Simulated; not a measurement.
# C2H8GeO: vertical energies of changing the electron count

What does it cost to change the electron count of C2H8GeO? Wanted for C2H8GeO: vertical energies of changing the electron count.

Computed with the Python package of the program. Level of theory: r2SCAN0/def2-SVPD.

### Step 1. The structure

Bond lengths: C1–C2 1.464 Å, C2–Ge3 1.937 Å, Ge3–O4 1.807 Å, C1–H5 1.109 Å, C1–H6 1.151 Å, C1–H7 1.150 Å, C2–H8 1.137 Å, C2–H9 1.124 Å, Ge3–H10 1.598 Å, Ge3–H11 1.527 Å, O4–H12 1.022 Å. Angles (14 of 19 angles, heavy atoms first): C1–C2–Ge3 108.9°, C2–Ge3–O4 112.1°, C1–C2–H8 112.3°, C1–C2–H9 110.0°, Ge3–C2–H8 107.5°, Ge3–C2–H9 110.6°, C2–C1–H5 115.0°, C2–C1–H6 111.1°, C2–C1–H7 110.4°, C2–Ge3–H10 107.7°, C2–Ge3–H11 110.0°, O4–Ge3–H10 106.1°, O4–Ge3–H11 111.9°, Ge3–O4–H12 99.7°.

The script holds or builds the structure itself.

### Step 2. The script

The input, c2h8geo_ip.py:

```python
import dft as az
from ase import Atoms


def total_energy(molecule, charge=0, unpaired=0):
    calc = molecule.calculation().basis(gaussian="def2-SVPD").functional("R2SCAN0")
    if charge:
        calc = calc.charge(charge)
    if unpaired:
        calc = calc.spin("collinear", total=unpaired)
    report = calc.run().report
    if report["published_state_doubts"]:
        print("  doubts:", report["published_state_doubts"])
    return report["free_energy_ev"]


def main() -> None:
    atoms = Atoms(["C", "C", "Ge", "O", "H", "H", "H", "H", "H", "H", "H", "H"], positions=[
        [-1.4027, 0.1931, 0.2686],
        [-0.1225, -0.0077, 0.9495],
        [1.2215, -0.4771, -0.3643],
        [1.57, 0.8874, -1.4966],
        [-1.7698, -0.6822, -0.3059],
        [-2.2233, 0.5078, 1.0119],
        [-1.3362, 1.0846, -0.4553],
        [0.2338, 0.9301, 1.4837],
        [-0.2204, -0.8174, 1.7228],
        [2.5854, -0.7661, 0.4163],
        [0.803, -1.7436, -1.1086],
        [0.7383, 0.8361, -2.0881],
    ])
    mol = az.Crystal.molecule_from_ase(atoms)

    parent = total_energy(mol, 0, 0)
    cation = total_energy(mol, 1, 1)
    print(f"E(N)   = {parent:.5f} eV")
    print(f"E(N-1) = {cation:.5f} eV  (1 unpaired)")
    print(f"vertical ionisation energy {cation - parent:.3f} eV")
    anion = total_energy(mol, -1, 1)
    print(f"E(N+1) = {anion:.5f} eV  (1 unpaired)")
    print(f"vertical electron affinity {parent - anion:.3f} eV" + ("" if anion < parent else " (unbound in this basis)"))
    print(f"fundamental gap IP - EA = {cation + anion - 2 * parent:.3f} eV")


if __name__ == "__main__":
    main()
```

### Step 3. What the engine is handed

The package turns the script's settings into the engine's input (first run):

```yaml
crystal:
  periodic: [false, false, false]
  atoms:
    - { symbol: C, position_ang: [-1.4027, 0.1931, 0.2686] }
    - { symbol: C, position_ang: [-0.1225, -0.0077, 0.9495] }
    - { symbol: Ge, position_ang: [1.2215, -0.4771, -0.3643] }
    - { symbol: O, position_ang: [1.57, 0.8874, -1.4966] }
    - { symbol: H, position_ang: [-1.7698, -0.6822, -0.3059] }
    - { symbol: H, position_ang: [-2.2233, 0.5078, 1.0119] }
    - { symbol: H, position_ang: [-1.3362, 1.0846, -0.4553] }
    - { symbol: H, position_ang: [0.2338, 0.9301, 1.4837] }
    - { symbol: H, position_ang: [-0.2204, -0.8174, 1.7228] }
    - { symbol: H, position_ang: [2.5854, -0.7661, 0.4163] }
    - { symbol: H, position_ang: [0.803, -1.7436, -1.1086] }
    - { symbol: H, position_ang: [0.7383, 0.8361, -2.0881] }
basis:
  gaussian:
    orbitals: def2-SVPD
hamiltonian:
  xc: r2scan0
```

### Step 4. Launch

Run with:

```
python c2h8geo_ip.py
```

The program printed:

```text
E(N)   = -60756.39748 eV
E(N-1) = -60746.41234 eV  (1 unpaired)
vertical ionisation energy 9.985 eV
E(N+1) = -60755.16499 eV  (1 unpaired)
vertical electron affinity -1.232 eV (unbound in this basis)
fundamental gap IP - EA = 11.218 eV
```

It took 2.2 min on 1 thread of Arm Neoverse V1, shared host; peak memory 0.68 GiB.

### Step 5. Inputs of later runs

The engine's inputs for the other runs:

Run 2, against run 1:

```diff
@@ -20,0 +21,4 @@
+magnetization:
+  spin_polarized: true
+  initial_magnetization: 1.0
+total_charge: 1.0
```

Run 3, against run 1:

```diff
@@ -20,0 +21,4 @@
+magnetization:
+  spin_polarized: true
+  initial_magnetization: 1.0
+total_charge: -1.0
```

### Step 6. The runs side by side

One row for each of the 3 runs:

| run | system | unpaired or total moment | energy (eV) | <S²> | SCF cycles | CPU time (s) |
| --- | --- | --- | --- | --- | --- | --- |
| 1 | C2H8GeO | not set | -60756.3975 | 0.00 | 17 | 14 |
| 2 | C2H8GeO, charge +1 | 1 | -60746.4123 | 0.76 | 33 | 45 |
| 3 | C2H8GeO, charge -1 | 1 | -60755.1650 | 0.75 | 44 | 72 |

Totals carry meaning only in balanced differences at one level of theory.

### Step 7. Results

```
                  quantity      value
vertical ionisation energy   9.985 eV
vertical electron affinity  -1.232 eV
             runs compared          3
```

The ionisation energy is a difference of two total energies at the neutral geometry. The added electron isn't bound in this basis, so the negative affinity reflects the basis as much as the molecule. At this unrelaxed geometry removing an electron costs 9.99 eV and an added one is unbound in this basis (by 1.23 eV). Reading the output:
- The geometry is a force-field or estimated start, not a minimum of this method, and the basis set is short of its limit. All parts are taken at fixed geometry, without zero-point energy. At an unrelaxed start these energies can be a whole eV from those at the minimum, and a small affinity can change sign.
- A negative electron affinity means that the anion is unbound here; its size hangs on the basis and tends to about zero as the basis grows, and so does its part in any gap built on it.
